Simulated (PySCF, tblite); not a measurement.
**C₄H₃F₂GaS: geometry, infrared bands and NMR shifts**

Aim: predict the infrared bands and NMR shifts of C₄H₃F₂GaS (`Fc1c[c]([GaH2])sc1F`).

The runs use tblite 0.8.0 and PySCF 2.14.0, with density-fitted response routines of our own; the level of theory stands in each step. All values are computed, except where a source is named. Atoms are numbered from 0 throughout.

**1. The molecule as given**

11 atoms, charge 0, multiplicity 1; geometry from: force field or distance geometry start.

Bonds of the start (Å): F0–C1 1.38, C1–C2 1.34, C2–C3 1.35, C3–Ga4 2.14, C3–S5 1.69, S5–C6 1.76, C6–F7 1.36, C6–C1 1.37, C2–H8 1.11, Ga4–H9 1.51, Ga4–H10 1.64.

**2. Geometry optimisation with GFN2-xTB**

The job: settings as JSON, then the geometry in Å.

```
{"job": {"kind": "relax", "xc": "GFN2-xTB", "basis": "xTB"}, "charge": 0, "multiplicity": 1}
F      2.410000     1.659300     0.380300
C      1.549300     0.616400     0.087200
C      0.235500     0.639200     0.338500
C     -0.472500    -0.460400    -0.007700
Ga    -2.578900    -0.468000     0.366800
S      0.621600    -1.584700    -0.643600
C      2.028000    -0.544600    -0.460100
F      3.307100    -0.851100    -0.794100
H     -0.268600     1.525700     0.782600
H     -3.292200    -1.385700    -0.603000
H     -3.534100     0.856500     0.527200
```

Run with:

```sh
$ OMP_NUM_THREADS=1 python probes_run.py task.json out
```

One launch serves the whole session: the jobs run in the order shown.

Output:

```text
step      E/eV     max force
  0    -650.42259    4.406
  1    -650.68713    1.838
  2    -650.77479    1.040
  3    -650.86168    0.909
  4    -650.93677    1.214
  5    -651.01680    1.036
  6    -651.07404    0.745
  7    -651.11023    0.736
  8    -651.13504    0.748
  9    -651.15244    0.397
 10    -651.16018    0.256
 11    -651.16581    0.217
 12    -651.17009    0.239
 13    -651.17390    0.237
 14    -651.17736    0.261
 15    -651.18036    0.194
 16    -651.18240    0.141
 17    -651.18335    0.077
 18    -651.18371    0.053
 19    -651.18404    0.058
 20    -651.18451    0.077
 21    -651.18492    0.071
 22    -651.18522    0.044
 23    -651.18546    0.062
 24    -651.18576    0.082
 25    -651.18612    0.080
 26    -651.18651    0.067
 27    -651.18696    0.067
 28    -651.18763    0.104
 29    -651.18879    0.150
 30    -651.19059    0.158
 31    -651.19224    0.134
 32    -651.19302    0.078
 33    -651.19342    0.050
 34    -651.19362    0.056
 35    -651.19380    0.040
 36    -651.19390    0.021
 37    -651.19395    0.016
 38    -651.19398    0.017
 39    -651.19401    0.016
 40    -651.19405    0.015
 41    -651.19410    0.017
 42    -651.19413    0.017
 43    -651.19415    0.012
 44    -651.19417    0.011
 45    -651.19419    0.017
 46    -651.19422    0.024
 47    -651.19426    0.022
 48    -651.19429    0.016
 49    -651.19430    0.014
 50    -651.19432    0.014
 51    -651.19435    0.028
 52    -651.19441    0.042
 53    -651.19451    0.050
 54    -651.19466    0.052
 55    -651.19484    0.050
 56    -651.19504    0.054
 57    -651.19525    0.049
 58    -651.19541    0.043
 59    -651.19550    0.022
 60    -651.19554    0.019
 61    -651.19558    0.019
 62    -651.19562    0.026
 63    -651.19565    0.021
 64    -651.19567    0.008
```

Step by step: (not every step is listed)

```csv
step,energy from step 0 (eV),largest force (eV/Å)
0,0.0000,4.4064
1,-0.2645,1.8378
2,-0.3522,1.0401
3,-0.4391,0.9086
4,-0.5142,1.2139
5,-0.5942,1.0361
6,-0.6514,0.7451
7,-0.6876,0.7356
8,-0.7124,0.7478
13,-0.7513,0.2374
18,-0.7611,0.0526
23,-0.7629,0.0620
28,-0.7650,0.1041
33,-0.7708,0.0505
38,-0.7714,0.0173
43,-0.7716,0.0121
48,-0.7717,0.0157
53,-0.7719,0.0502
58,-0.7728,0.0434
59,-0.7729,0.0225
60,-0.7730,0.0186
61,-0.7730,0.0190
62,-0.7730,0.0263
63,-0.7731,0.0209
64,-0.7731,0.0081
```

Distances of close pairs at the start and the end, largest changes first:

| bond | before (Å) | after (Å) | change (Å) |
| --- | --- | --- | --- |
| C3–Ga4 | 2.139 | 1.999 | -0.141 |
| Ga4–H10 | 1.641 | 1.567 | -0.074 |
| C1–C2 | 1.338 | 1.411 | +0.073 |
| Ga4–H9 | 1.514 | 1.564 | +0.050 |
| C3–S5 | 1.693 | 1.743 | +0.050 |
| F0–C1 | 1.384 | 1.339 | -0.044 |
| S5–C6 | 1.759 | 1.724 | -0.035 |
| C2–H8 | 1.112 | 1.079 | -0.033 |

The final coordinates are the input of the step that follows.

**3. Vibrational analysis with GFN2-xTB**

The job: settings as JSON, then the geometry in Å.

```
{"job": {"kind": "ir", "xc": "GFN2-xTB", "basis": "xTB"}, "charge": 0, "multiplicity": 1}
F      2.535704     1.557194     0.474305
C      1.607897     0.649663     0.143890
C      0.227146     0.836788     0.364494
C     -0.537273    -0.220602    -0.049226
Ga    -2.521394    -0.446562     0.032809
S      0.462587    -1.476552    -0.727563
C      1.888802    -0.551410    -0.439427
F      3.086023    -1.023293    -0.776117
H     -0.180721     1.728157     0.815804
H     -3.175388    -1.768130    -0.489329
H     -3.387959     0.717418     0.624397
```

Output:

```text
mode    cm-1     km/mol
  1      41.3      1.22
  2      67.6      0.62
  3     118.5      0.10
  4     195.2      0.36
  5     223.8     20.87
  6     255.8      1.68
  7     314.7      5.80
  8     360.8     43.19
  9     407.2     48.25
 10     412.4    102.20
 11     441.1     91.15
 12     496.5     27.60
 13     553.6      0.04
 14     638.0     61.41
 15     668.0    348.15
 16     717.2     29.86
 17     802.1     14.38
 18     869.1     28.40
 19     996.6    112.23
 20    1115.9      4.68
 21    1171.8     77.41
 22    1363.7     94.95
 23    1441.6     70.85
 24    1593.5    211.59
 25    1624.5    191.18
 26    1673.3    630.85
 27    3084.5      1.12
```

Which atoms move in the most intense modes:

```csv
cm⁻¹,km/mol,atoms
412,102.2,"H9 29 %, H10 26 %, C6 24 %"
441,91.2,"C3 25 %, C6 21 %, H10 18 %, H9 17 %"
668,348.1,"H10 48 %, H9 44 %"
997,112.2,"C6 53 %, F0 17 %"
1364,95.0,"C1 58 %, C2 21 %, C3 12 %"
1594,211.6,"C1 42 %, C6 41 %"
1624,191.2,"H10 61 %, H9 35 %"
1673,630.9,"H9 62 %, H10 36 %"
```

**4. Shielding tensors: PBE0/pcSseg-1**

Settings changed since step 3:

```diff
@@ -1,2 +1,2 @@
-{"job": {"kind": "ir", "xc": "GFN2-xTB", "basis": "xTB"}, "charge": 0, "multiplicity": 1}
+{"job": {"kind": "nmr", "xc": "PBE0", "basis": "pcSseg-1"}, "charge": 0, "multiplicity": 1}
 F      2.535704     1.557194     0.474305
```

With the program's defaults for keys left out, this is: GIAO PBE0/pcSseg-1 NMR shielding, non-relativistic, gas phase.

Output:

```text
coarse grid: 52472 points
cycle   1  E = -2675.7686930664  dE =  8.498e-01  |g| = 1.108e+00  |ddm| = 3.587e+00
cycle   2  E = -2675.6393499780  dE =  1.293e-01  |g| = 1.414e+00  |ddm| = 1.425e+00
cycle   3  E = -2675.8822469341  dE = -2.429e-01  |g| = 2.028e-01  |ddm| = 9.868e-01
cycle   4  E = -2675.8899643180  dE = -7.717e-03  |g| = 1.029e-01  |ddm| = 2.529e-01
cycle   5  E = -2675.8921976214  dE = -2.233e-03  |g| = 1.950e-02  |ddm| = 9.514e-02
cycle   6  E = -2675.8922622053  dE = -6.458e-05  |g| = 6.828e-03  |ddm| = 2.178e-02
cycle   7  E = -2675.8922714994  dE = -9.294e-06  |g| = 8.982e-04  |ddm| = 6.478e-03
final grid: 109192 points
cycle   8  E = -2675.8922322678  dE =  1.924e-07  |g| = 1.330e-03  |ddm| = 2.139e-03
cycle   9  E = -2675.8922315816  dE =  6.862e-07  |g| = 2.144e-03  |ddm| = 2.867e-03
cycle  10  E = -2675.8922326740  dE = -1.092e-06  |g| = 1.792e-04  |ddm| = 1.847e-03
cycle  11  E = -2675.8922326820  dE = -8.031e-09  |g| = 3.206e-05  |ddm| = 2.070e-04
cycle  12  E = -2675.8922326823  dE = -2.537e-10  |g| = 1.381e-05  |ddm| = 4.334e-05
converged SCF energy = -2675.8922326823

GIAO shielding tensors (ppm)
atom      isotropic    diamagn.    paramagn.     s11        s22        s33       span
  0 F      332.201     470.258    -138.057    241.500    316.167    438.934    197.433
  1 C       35.852     252.158    -216.306     -4.993     33.847     78.703     83.696
  2 C       52.796     254.863    -202.067    -24.563     37.823    145.127    169.689
  3 C       47.102     262.793    -215.691    -47.131     22.066    166.371    213.501
  4 Ga    1237.187    2635.995   -1398.809   1051.172   1253.867   1406.521    355.349
  5 S      305.718    1056.535    -750.817    177.026    326.216    413.911    236.885
  6 C       18.049     260.106    -242.057    -25.496     13.167     66.477     91.973
  7 F      318.443     467.999    -149.557    244.705    269.043    441.580    196.875
  8 H       24.217      31.387      -7.170     20.581     24.407     27.663      7.082
  9 H       25.391      26.763      -1.372     20.290     21.027     34.855     14.565
 10 H       25.236      26.865      -1.630     20.394     20.408     34.905     14.510
```

It took 29 s on 1 thread of Arm Neoverse V2, shared host; peak memory 0.81 GiB.

Shifts follow as δ = σ(reference) − σ, with reference shieldings (ppm) from runs at the same level and on the same kind of geometry: 1H TMS 31.72, 13C TMS 186.9, 19F CFCl3 170.9, 33S CS2 504. The references are single molecules in the gas phase, so shifts against H2O, NH3, PH3, H3PO4 or CFCl3 are not on the usual liquid scales and can be off by tens of ppm. Atoms listed in one row are averaged.

| atoms | environment | σ (ppm) | δ (ppm) |
| --- | --- | --- | --- |
| C6 | aromatic carbon bearing fluorine | 18.0 | 168.9 |
| C1 | aromatic carbon bearing fluorine | 35.9 | 151.1 |
| C3 | substituted aromatic carbon next to the ring sulfur | 47.1 | 139.8 |
| C2 | aromatic CH | 52.8 | 134.1 |
| H8 | hydrogen on an aromatic CH | 24.22 | 7.50 |
| H9, H10 | hydrogen on a Ga bonded to C | 25.31 | 6.40 |
| F7 | aryl fluorine | 318.4 | -147.5 |
| F0 | aryl fluorine | 332.2 | -161.3 |
| Ga4 | Ga bonded to C, 2 H | 1237 | – |
| S5 | aromatic ring sulfur | 306 | 198 |

The run also stored atomic charges by several schemes (e):

```
atoms  Mulliken    IAO  Hirshfeld  ESP fit
   F0     -0.26  -0.25      -0.08    -0.16
   C1      0.29   0.22       0.04     0.24
   C2     -0.06  -0.18      -0.08    -0.29
   C3     -0.69  -0.43      -0.17    -0.33
  Ga4      0.65   0.52       0.41     0.75
   S5      0.29   0.35       0.10     0.03
   C6      0.08   0.10       0.04     0.09
   F7     -0.24  -0.23      -0.07    -0.09
```

Mayer bond orders: F0–C1 0.96, C1–C2 1.27, C2–C3 1.53, C3–Ga4 0.70, C3–S5 1.13, S5–C6 1.14, C6–F7 0.96, C6–C1 1.48.

Ring of atoms C1, C2, C3, S5, C6: NICS(0) -14.5, NICS(1) -10.5, NICS(1)zz -22.4 ppm (means of both faces).

**5. What came out**

```
                                                              quantity                           value
                             strongest single infrared mode (GFN2-xTB)           1673 cm⁻¹, 631 km/mol
                                          zero-point energy (GFN2-xTB)                   30.9 kcal/mol
                                13C shifts against TMS (PBE0/pcSseg-1)  168.9, 151.1, 139.8, 134.1 ppm
1H shifts against TMS (PBE0/pcSseg-1, means over atoms taken as alike)                  7.50, 6.40 ppm
                              19F shifts against CFCl3 (PBE0/pcSseg-1)              -147.5, -161.3 ppm
                                33S shifts against CS2 (PBE0/pcSseg-1)                         198 ppm
                                      shieldings of Ga (PBE0/pcSseg-1)                  Ga4 1237.2 ppm
```

**Reading.** The optimisation took 64 steps and gained 0.773 eV; among the close pairs (by a distance rule), C3–Ga4 changed most, from 2.139 to 1.999 Å. No mode is imaginary among the 27: a minimum at this level. The strongest single mode, at 1673 cm⁻¹, moves mainly H9 and H10. GFN2-xTB is a fitted tight-binding method: band positions and strengths are rough. Its intensities can rank the bands wrongly. H8 (hydrogen on an aromatic CH) lies farthest downfield among hydrogen, at 7.50 ppm; aromatic region. At PBE0/pcSseg-1: Shielding is most anisotropic at Ga4 (span 355 ppm, paramagnetic term -1399 ppm). NICS(1)zz of -22 ppm above the planar ring from C1 marks a diatropic (aromatic) ring current. Spin-orbit coupling is left out, which matters for shieldings and couplings at and beside the heavy atoms.
